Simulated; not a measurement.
# CrB2W: one candidate of a structure search, part 2 of 2

The task: take a trial cell of CrB2W to zero force and stress.

DFT PBE, scalar-relativistic, plane waves, PAW. The steps go on from the part before.

## 4. Relaxation on the finer mesh

The end of the coarse run is made exact in the group found at a tolerance of 0.06 Å and reduced to its primitive cell.

input.yaml

```yaml
crystal:
  lattice:
    - [3.800516846, 0.0, 0.0]
    - [-1.900258423, 3.2913441361, 0.0]
    - [0.0, 0.0, 5.0874888476]
  atoms:
    - { symbol: Cr, position: [0.0, 0.0, 0.5], spin: 3.71 }
    - { symbol: B, position: [0.3333333333, 0.6666666667, 0.0] }
    - { symbol: B, position: [0.6666666667, 0.3333333333, 0.0] }
    - { symbol: W, position: [0.0, 0.0, 0.0], spin: -0.29 }
basis:
  ecutwfc: 420
kpoints:
  mp_grid: { grid: [12, 12, 10] }
hamiltonian:
  xc: pbe
scf:
  occupations: { method: gaussian, width: 0.1 }
output:
  forces: true
  stress: true
  eigenvalues: true
  populations: true
magnetization:
  spin_polarized: true
relax:
  adjacent_minimum: "off"
  f_tol: 0.01
  max_steps: 80
  cell: { stress_tol: 0.05 }
```

Command:

```console
dft run input.yaml --threads 1 --pin off --max-ram 2560MiB --backend cpu --events-out ev --progress --plain --runs-dir out
```

Log, cut to the lines that bear on the results:

```text
Warning: RAYON_NUM_THREADS=1 ignored (pool sized by the plan → 1); use --threads N
[...]
Pseudopotentials: kind: paw
Pseudopotential: Cr, paw, valence charge 14, recommended cutoff 420 eV (normal), Cr.paw
Pseudopotential: B, paw, valence charge 3, recommended cutoff 420 eV (normal), B.paw
Pseudopotential: W, paw, valence charge 14, recommended cutoff 420 eV (normal), W.paw
Functional definition: PBE
[...]
Crystal: 4 atoms, lattice volume = 63.638 Å³
Basis set: ecut = 420 eV, 1253 PW (Γ), exchange–correlation on 54×54×72 points (8 copies of the dense FFT grid, shifted against one another)
Bands: 23, of which v1, the nominal top of the filled ones, is band 17 counted from 1 (16 counted from 0)
Symmetry: 24 space group operations
Space group: P6/mmm (ITA 191), of the structure as read, at distance tolerance 4.0e-5 Å
[...]
  F+E_penalty+E_count = -14068.00274138 eV   max|allowed force component| = 1.665e-16 eV/Å   (the final SCF, on the basis selected at the relaxed cell)
  cell:  # Å, volume = 63.8422 Å³
    - [3.7911328729835514, 3.911128259675206e-33, -1.2222275811485017e-33]
    - [-1.8955664364917757, 3.2832173771260393, 3.474293590097694e-19]
    - [-1.636111465973555e-33, 5.37027705456799e-19, 5.129073216016235]
  atoms:
    - { symbol: Cr, position: [1.0833355937178202e-34, -2.1666711874356403e-34, 0.49999999999999994] }
    - { symbol: B, position: [0.3333333333333333, 0.6666666666666667, -2.6481536735324493e-34] }
    - { symbol: B, position: [0.6666666666666667, 0.3333333333333333, 2.6481536735324493e-34] }
    - { symbol: W, position: [-3.3549969698513904e-35, 1.9261186731271216e-34, 0.0] }
--- Löwdin populations: 4 sites ---
  site symbol       q [e]    m [muB]
     0     Cr     13.4152     4.1515
     1      B      3.3325     0.0074
     2      B      3.3325     0.0074
     3      W     13.8009    -0.4541
  spilling = 0.003498 (of n_electrons = 34.000000)
```

It took 2.3 min on 1 thread of Arm Neoverse V1, shared host; peak memory 0.55 GiB.

Step by step:

```
step  energy from step 1 (eV/cell)  largest force component (eV/Å)  pressure (GPa)  volume (Å³)
   1                        0.0000                          0.0000           -0.21        63.64
   2                       -0.0017                          0.0000            0.03        63.70
   3                       -0.0020                          0.0000           -0.07        63.90
   4                       -0.0020                          0.0000            0.02        63.84
   5                       -0.0021                          0.0000            0.02        63.84
```

Step 1 is the start. Step 5 repeats the geometry before it on a plane-wave basis chosen anew for that cell, so its energy need not be comparable with the rows above.

|  | before | after | change |
| --- | --- | --- | --- |
| a (Å) | 3.801 | 3.791 | -0.2 % |
| b (Å) | 3.801 | 3.791 | -0.2 % |
| c (Å) | 5.087 | 5.129 | +0.8 % |
| volume (Å³/atom) | 15.91 | 15.96 | +0.3 % |
| shortest distance (Å) | 2.194 | 2.189 | -0.2 % |
| space group (0.01 Å) | P6/mmm | P6/mmm | same |

Forces and stress were held to the start's 24 operations: a distortion of lower symmetry was not tested.

Site by site:

```tsv
atom	moment in the atom's sphere (μB)	Löwdin electrons
Cr1	3.47	13.42
B2	0.00	3.33
B3	0.00	3.33
W4	-0.22	13.80
```

## 5. Changing settings: ecutwfc 58.8 Ry, xc_grid 4

input.yaml

```yaml
crystal:
  lattice:
    - [3.791132873, 0.0, 0.0]
    - [-1.8955664365, 3.2832173771, 0.0]
    - [0.0, 0.0, 5.129073216]
  atoms:
    - { symbol: Cr, position: [0.0, 0.0, 0.5], spin: 3.71 }
    - { symbol: B, position: [0.3333333333, 0.6666666667, 0.0] }
    - { symbol: B, position: [0.6666666667, 0.3333333333, 0.0] }
    - { symbol: W, position: [0.0, 0.0, 0.0], spin: -0.29 }
basis:
  ecutwfc: "58.8 Ry"
  xc_grid: 4
kpoints:
  mp_grid: { grid: [12, 12, 10] }
hamiltonian:
  xc: pbe
scf:
  occupations: { method: gaussian, width: 0.1 }
output:
  forces: true
  eigenvalues: true
  stress: true
magnetization:
  spin_polarized: true
```

Command:

```console
dft run input.yaml --threads 1 --pin off --max-ram 2560MiB --backend cpu --events-out ev --progress --plain --runs-dir out
```

Log, cut to the lines that bear on the results:

```text
Warning: RAYON_NUM_THREADS=1 ignored (pool sized by the plan → 1); use --threads N
[...]
[... 5 set-up lines as earlier in the session ...]
[...]
Crystal: 4 atoms, lattice volume = 63.842 Å³
Basis set: ecut = 800.0147556320471 eV, 3281 PW (Γ), exchange–correlation on 144×144×192 points (64 copies of the dense FFT grid, shifted against one another)
Bands: 23, of which v1, the nominal top of the filled ones, is band 17 counted from 1 (16 counted from 0)
[... 2 set-up lines as earlier in the session ...]
[...]
Absolute magnetization: 4.5507 μB (∫|ρ↑−ρ↓|, with the PAW one-centre terms)
Spin contamination: 0.3649 ħ² per cell (⟨S²⟩ above its minimum at these occupations)
Per-site moments (μB) at R_I (Å): [(3.470499481554214, 1.0578713508000002), (-0.002506337529936279, 0.902884778708039), (-0.002506337529936231, 0.902884778708039), (-0.2193154924400388, 0.902884778708039)]
Free energy (F): -14068.009185 eV
[...]
E sigma→0 (E₀):  -14068.001107 eV
Entropy (-TS):   -0.016156 eV (-4.039 meV/atom)
Fermi energy:    10.351846 eV
[...]
--- Forces (eV/Å), atoms counted from 1 ---
  atom   1  Cr     0.00000000     0.00000000     0.00000000
  atom   2  B      0.00000000     0.00000000     0.00000000
  atom   3  B      0.00000000    -0.00000000    -0.00000000
  atom   4  W     -0.00000000     0.00000000     0.00000000
[...]
--- Stress (GPa, compression-positive) ---
        0.014283      -0.000000       0.000000
       -0.000000       0.014283       0.000000
        0.000000       0.000000       0.001619
  P = ⅓ Tr σ = 0.0101 GPa (0.101 kbar)
--- Band table (eV; the first three rows and the last of 228) ---
[... band rows left out ...]
[...]
```

Wall time 74 s (1 thread of Arm Neoverse V1, shared host); peak memory 0.99 GiB.

```tsv
run	ending	energy change	pressure (GPa)	gap (eV)	abs. moment (μB)	force (eV/Å)	cycles	time
step 4	converged	0	0.0	0.00	4.55	0.00	-	2.3 min
variant	converged	-1.6 meV/atom	0.0	0.00	4.55	0.00	12	74 s
```

Changing the cutoff and numerical grids moves the energy by -1.6 meV/atom.

## 6. Summary of results

This closing draws on all 2 parts. Changes of volume or cell count from the first structure of part 1.

```
                              quantity                                                                       value
symmetry at the end (tolerance 0.05 Å)                                                space group P6/mmm (No. 191)
                     conventional cell  a = 3.791 Å, b = 3.791 Å, c = 5.129 Å, α = 90.00°, β = 90.00°, γ = 120.00°
                                volume                                                               15.96 Å³/atom
              energy over the elements                                                               +1.60 eV/atom
                       gap on the mesh                                                                none (metal)
                          total moment                                                                3.74 μB/cell
```

What this shows: The space group P6/mmm (No. 191) is kept, and the volume per atom grows by 26.1 % from the first guess. The formation energy is positive, so the separate elements lie lower. No finished test with a distortion of lower symmetry is shown, so the end may be a saddle point. The runs treat W without spin-orbit coupling. Other magnetic orders were not searched.
